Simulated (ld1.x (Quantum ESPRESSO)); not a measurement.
# Tm: generating and testing a PAW potential

Do these settings give a usable potential? It is generated, then checked for transferability, scattering, ghosts and hardness.

The numbers are computed with ld1.x (Quantum ESPRESSO) 7.5 (PBEsol, scalar-relativistic, spin-unpolarised reference atom).

## (1) The atom and the settings

The settings as typed:

| Item | Value |
| --- | --- |
| element | thulium (Tm, Z = 69) |
| type | PAW |
| frozen core | [Kr] 4d10 |
| valence charge | 23 |
| reference configuration | 4f13 5s2 5p6 5d0 6s1 6p1 |
| partial waves | 5s (bound): rcut 1.80, rcutus 2.50 bohr; 6s (bound): rcut 1.80, rcutus 2.50 bohr; 5p (bound): rcut 1.95, rcutus 2.05 bohr; 6p (bound): rcut 1.95, rcutus 2.05 bohr; 5d (bound, empty): rcut 2.55, rcutus 2.70 bohr; 5d channel at 0.95 Ry: rcut 2.55, rcutus 2.70 bohr; 4f (bound): rcut 0.80, rcutus 1.05 bohr; 4f channel at 1.1 Ry: rcut 0.80, rcutus 1.05 bohr |
| local potential | all-electron potential smoothed inside 0.90 bohr (lloc = -1) |
| core correction | Bessel-smoothed model core inside 0.90 bohr |
| augmentation charge | BESSEL, radius 0.60 bohr |

The nodes and maxima of the atom's own shells, from an earlier all-electron run, set the scale for the radii.

All-electron outer shells of the reference configuration (PBEsol, scalar-relativistic, ld1.x):

```json
{"shell": "4p", "level (eV)": "-327.51", "outermost node (bohr)": "0.26", "outermost maximum (bohr)": "0.49"}
{"shell": "4d", "level (eV)": "-173.02", "outermost node (bohr)": "0.24", "outermost maximum (bohr)": "0.50"}
{"shell": "5s", "level (eV)": "-55.03", "outermost node (bohr)": "0.59", "outermost maximum (bohr)": "1.10"}
{"shell": "5p", "level (eV)": "-28.53", "outermost node (bohr)": "0.64", "outermost maximum (bohr)": "1.26"}
{"shell": "6s", "level (eV)": "-4.75", "outermost node (bohr)": "1.49", "outermost maximum (bohr)": "3.25"}
{"shell": "4f", "level (eV)": "-4.69", "outermost node (bohr)": "–", "outermost maximum (bohr)": "0.50"}
{"shell": "5d", "level (eV)": "-1.87", "outermost node (bohr)": "0.72", "outermost maximum (bohr)": "2.02"}
{"shell": "6p", "level (eV)": "-1.79", "outermost node (bohr)": "1.83", "outermost maximum (bohr)": "4.61"}
```

## (2) The generation run

Input file Tm.in:

```
 &input
   title='Tm', zed=69., rel=1, dft='PBESOL', iswitch=3,
   config='[Xe] 4f13 5d0 6s1 6p1',
   nld=4, rlderiv=2.95, eminld=-6.0, emaxld=5.0, deld=0.02
 /
 &inputp
   pseudotype=3, lpaw=.true., tm=.true., lloc=-1, rcloc=0.90,
   nlcc=.true., new_core_ps=.true., rcore=0.90,
   which_augfun='BESSEL', rmatch_augfun=0.60,
   file_pseudopw='Tm.UPF', file_wfcaegen='ae.wfc', file_wfcncgen='nc.wfc', file_beta='beta', file_chi='chi', file_wfcusgen='us.wfc'
 /
8
5S  1  0   2.00   0.00  1.80  2.50  0.0
6S  2  0   1.00   0.00  1.80  2.50  0.0
5P  2  1   6.00   0.00  1.95  2.05  0.0
6P  3  1   1.00   0.00  1.95  2.05  0.0
5D  3  2   0.00   0.00  2.55  2.70  0.0
5D  3  2   0.00   0.95  2.55  2.70  0.0
4F  4  3  13.00   0.00  0.80  1.05  0.0
4F  4  3   0.00   1.10  0.80  1.05  0.0
 &test
   configts(1)='4f13 5s2 5p6 5d0 6s1 6p1'
 /
```

Command:

```sh
$ ld1.x < Tm.in > Tm.out
```

What the program wrote to Tm.out (without the banner and most projector matrices):

```text
     Program LD1 v.7.5
     --------------------------- All-electron run ----------------------------

     Tm
     scalar relativistic calculation

     atomic number is 69.00
     dft =PBESOL   lsd =0 sic =0 latt =0  beta=0.20 tr2=1.0E-14
     Exchange-correlation= PBESOL
                           (   1   4  10   8   0   0   0)
     mesh =1269 r(mesh) = 101.07810 a.u. xmin = -7.00 dx = 0.01250
     1 Ry =  13.60569312 eV, c = 137.03599908

     n l     nl                  e(Ry)          e(Ha)          e(eV)
     1 0     1S 1( 2.00)     -4356.2784     -2178.1392    -59270.1873
     2 0     2S 1( 2.00)      -735.0848      -367.5424    -10001.3387
     2 1     2P 1( 6.00)      -649.0814      -324.5407     -8831.2017
     3 0     3S 1( 2.00)      -165.2755       -82.6378     -2248.6883
     3 1     3P 1( 6.00)      -139.2384       -69.6192     -1894.4351
     4 0     4S 1( 2.00)       -32.6266       -16.3133      -443.9073
     4 1     4P 1( 6.00)       -24.0713       -12.0357      -327.5074
     3 2     3D 1(10.00)      -107.0938       -53.5469     -1457.0860
     5 0     5S 1( 2.00)        -4.0449        -2.0224       -55.0336
     5 1     5P 1( 6.00)        -2.0972        -1.0486       -28.5340
     4 2     4D 1(10.00)       -12.7166        -6.3583      -173.0181
     4 3     4F 1(13.00)        -0.3446        -0.1723        -4.6888
     5 2     5D 1( 0.00)        -0.1376        -0.0688        -1.8720
     6 0     6S 1( 1.00)        -0.3494        -0.1747        -4.7542
     6 1     6P 1( 1.00)        -0.1317        -0.0658        -1.7912

     final scf error:  3.8E-15 reached in  28 iterations

     Etot =  -27126.175295 Ry,  -13563.087647 Ha, -369070.416662 eV

     Ekin =   29486.131360 Ry,   14743.065680 Ha,  401179.254671 eV
     Encl =  -66678.097127 Ry,  -33339.048563 Ha, -907201.727533 eV
     Eh   =   10627.408156 Ry,    5313.704078 Ha,  144593.254059 eV
     Exc  =    -561.617684 Ry,    -280.808842 Ha,   -7641.197859 eV

     normalization and overlap integrals

     s(1S/1S) =  1.000000  <r> =   0.0200  <r2> =    0.0005  r(max) =   0.0126
     s(2S/2S) =  1.000000  <r> =   0.0849  <r2> =    0.0085  r(max) =   0.0718
     s(2P/2P) =  1.000000  <r> =   0.0754  <r2> =    0.0069  r(max) =   0.0588
     s(3S/3S) =  1.000000  <r> =   0.2210  <r2> =    0.0558  r(max) =   0.2026
     s(3P/3P) =  1.000000  <r> =   0.2204  <r2> =    0.0563  r(max) =   0.2001
     s(4S/4S) =  1.000000  <r> =   0.4979  <r2> =    0.2800  r(max) =   0.4623
     s(4P/4P) =  1.000000  <r> =   0.5286  <r2> =    0.3181  r(max) =   0.4860
     s(3D/3D) =  1.000000  <r> =   0.1999  <r2> =    0.0469  r(max) =   0.1638
     s(5S/5S) =  1.000000  <r> =   1.2299  <r2> =    1.7057  r(max) =   1.0952
     s(5P/5P) =  1.000000  <r> =   1.4701  <r2> =    2.4676  r(max) =   1.2566
     s(4D/4D) =  1.000000  <r> =   0.5718  <r2> =    0.3799  r(max) =   0.4983
     s(4F/4F) =  1.000001  <r> =   0.8076  <r2> =    0.9121  r(max) =   0.4983
     s(5D/5D) =  1.000000  <r> =   3.2778  <r2> =   13.8204  r(max) =   2.0206
     s(6S/6S) =  1.000000  <r> =   3.8696  <r2> =   17.0727  r(max) =   3.2492
     s(6P/6P) =  1.000000  <r> =   5.4970  <r2> =   34.6774  r(max) =   4.6108

     ------------------------ End of All-electron run ------------------------

     --------------------- Generating PAW atomic setup --------------------

      Generating local potential from pseudized AE potential:
      Matching radius rcloc =   0.9000

      Local pseudo, rcloc= 0.897 Estimated cut-off energy=    30.89 Ry

      Computing core charge for nlcc:

       r > 0.91 : true rho core
      Core charge pseudized with two Bessel functions
      Integrated core pseudo-charge :  18.59
      Wfc-us  5S rcutus= 2.499  Estimated cut-off energy=     9.31 Ry
      Wfc-us  6S rcutus= 2.499  Estimated cut-off energy=    19.00 Ry
      Wfc-us  5P rcutus= 2.046  Estimated cut-off energy=    19.87 Ry
      Wfc-us  6P rcutus= 2.046  Estimated cut-off energy=    34.32 Ry
      Wfc-us  5D rcutus= 2.694  Estimated cut-off energy=    15.54 Ry
      Wfc-us  5D rcutus= 2.694  Estimated cut-off energy=    23.81 Ry
      Wfc-us  4F rcutus= 1.042  Estimated cut-off energy=   145.39 Ry
      Wfc-us  4F rcutus= 1.042  Estimated cut-off energy=   162.30 Ry

     Required augmentation: BESSEL   radius:    0.600000
     Suggested rho cutoff for augmentation: 427.97 Ry

     Estimated PAW energy = -937.893840 Ryd

     The PAW screened D coefficients
     6.99084    10.76324     0.00000     0.00000     0.00000     0.00000
     0.00000     0.00000
    10.76324    11.90149     0.00000     0.00000     0.00000     0.00000
     0.00000     0.00000
     0.00000     0.00000     3.75524     1.33393     0.00000     0.00000
     0.00000     0.00000
     0.00000     0.00000     1.33393     0.43122     0.00000     0.00000
     0.00000     0.00000
     0.00000     0.00000     0.00000     0.00000     0.09939     0.18552
     0.00000     0.00000
     0.00000     0.00000     0.00000     0.00000     0.18552     0.25736
     0.00000     0.00000
     0.00000     0.00000     0.00000     0.00000     0.00000     0.00000
    -2.82061    -1.48942
     0.00000     0.00000     0.00000     0.00000     0.00000     0.00000
    -1.48942    -0.75806

     The PAW descreened D coefficients (US)
    22.15678   -20.45665     0.00000     0.00000     0.00000     0.00000
     0.00000     0.00000
   -20.45665   -23.36292     0.00000     0.00000     0.00000     0.00000
     0.00000     0.00000
     0.00000     0.00000    -1.47787    -2.92341     0.00000     0.00000
     0.00000     0.00000
     0.00000     0.00000    -2.92341    -1.35696     0.00000     0.00000
     0.00000     0.00000
     0.00000     0.00000     0.00000     0.00000     5.05194     4.16464
     0.00000     0.00000
     0.00000     0.00000     0.00000     0.00000     4.16464     3.22481
     0.00000     0.00000
     0.00000     0.00000     0.00000     0.00000     0.00000     0.00000
    27.71588    17.44770
     0.00000     0.00000     0.00000     0.00000     0.00000     0.00000
    17.44770    10.99380

     ------------------- End of pseudopotential generation -------------------

     [... the all-electron block is printed once more ...]


     Computing logarithmic derivative in   2.95844
     Computing logarithmic derivative in   2.95844
     Computing the partial wave expansion
     R is outside the sphere for l=    0 j= 0.00
     R is outside the sphere for l=    0 j= 0.00
     R is outside the sphere for l=    1 j= 0.00
     R is outside the sphere for l=    1 j= 0.00
     R is outside the sphere for l=    2 j= 0.00
     R is outside the sphere for l=    2 j= 0.00
     R is outside the sphere for l=    3 j= 0.00
     R is outside the sphere for l=    3 j= 0.00

     ---------------------- Testing the pseudopotential ----------------------

     Tm
     scalar relativistic calculation

     atomic number is 69.00   valence charge is 23.00
     dft = SLA  PW   PSX  PSC   lsd =0 sic =0 latt =0  beta=0.20 tr2=1.0E-14
     mesh =1269 r(mesh) = 101.07810 xmin = -7.00 dx = 0.01250

     n l     nl             e AE (Ry)        e PS (Ry)    De AE-PS (Ry)
     4 3     4F   1(13.00)       -0.34462       -0.34477        0.00014
     1 0     5S   1( 2.00)       -4.04490       -4.04501        0.00011
     2 1     5P   1( 6.00)       -2.09721       -2.09732        0.00011
     3 2     5D   1( 0.00)       -0.13759       -0.13764        0.00005
     2 0     6S   1( 1.00)       -0.34943       -0.34948        0.00004
     3 1     6P   1( 1.00)       -0.13165       -0.13168        0.00002

     eps = 3.1E-16  iter = 15

     Etot =  -27126.175295 Ry,  -13563.087647 Ha, -369070.416662 eV
     Etotps =  -937.893657 Ry,    -468.946829 Ha,  -12760.693285 eV

     Ekin =     802.053441 Ry,     401.026721 Ha,   10912.492990 eV
     Encl =   -1600.176914 Ry,    -800.088457 Ha,  -21771.516037 eV
     Ehrt =     421.847230 Ry,     210.923615 Ha,    5739.523958 eV
     Ecxc =    -561.617415 Ry,    -280.808707 Ha,   -7641.194196 eV
     (Ecc =     -61.595594 Ry,     -30.797797 Ha,    -838.050744 eV)

     ---------------------- End of pseudopotential test ----------------------
```

It took 8.8 s on 1 thread, shared host. (Generation and the later configuration tests together.)

All-electron and pseudo partial waves u(r) = r·R(r), from the program's wave files:

```csv
r (bohr),6p AE,6p PS
0.135,-0.0616,-0.0121
0.270,0.0207,-0.0460
0.405,0.1034,-0.0944
0.540,0.0573,-0.1477
0.675,-0.0351,-0.1954
0.810,-0.1156,-0.2287
0.945,-0.1652,-0.2426
1.080,-0.1837,-0.2358
1.215,-0.1772,-0.2108
1.350,-0.1528,-0.1724
1.485,-0.1164,-0.1261
1.620,-0.0730,-0.0765
1.755,-0.0260,-0.0267
1.890,0.0221,0.0221
2.025,0.0695,0.0695
2.160,0.1152,0.1152
2.295,0.1584,0.1584
2.430,0.1986,0.1986
2.565,0.2358,0.2358
2.700,0.2698,0.2698
2.835,0.3008,0.3008
2.970,0.3288,0.3288
3.105,0.3539,0.3539
3.240,0.3763,0.3763
3.375,0.3959,0.3959
3.510,0.4130,0.4130
```

[end of part 1 of 2]
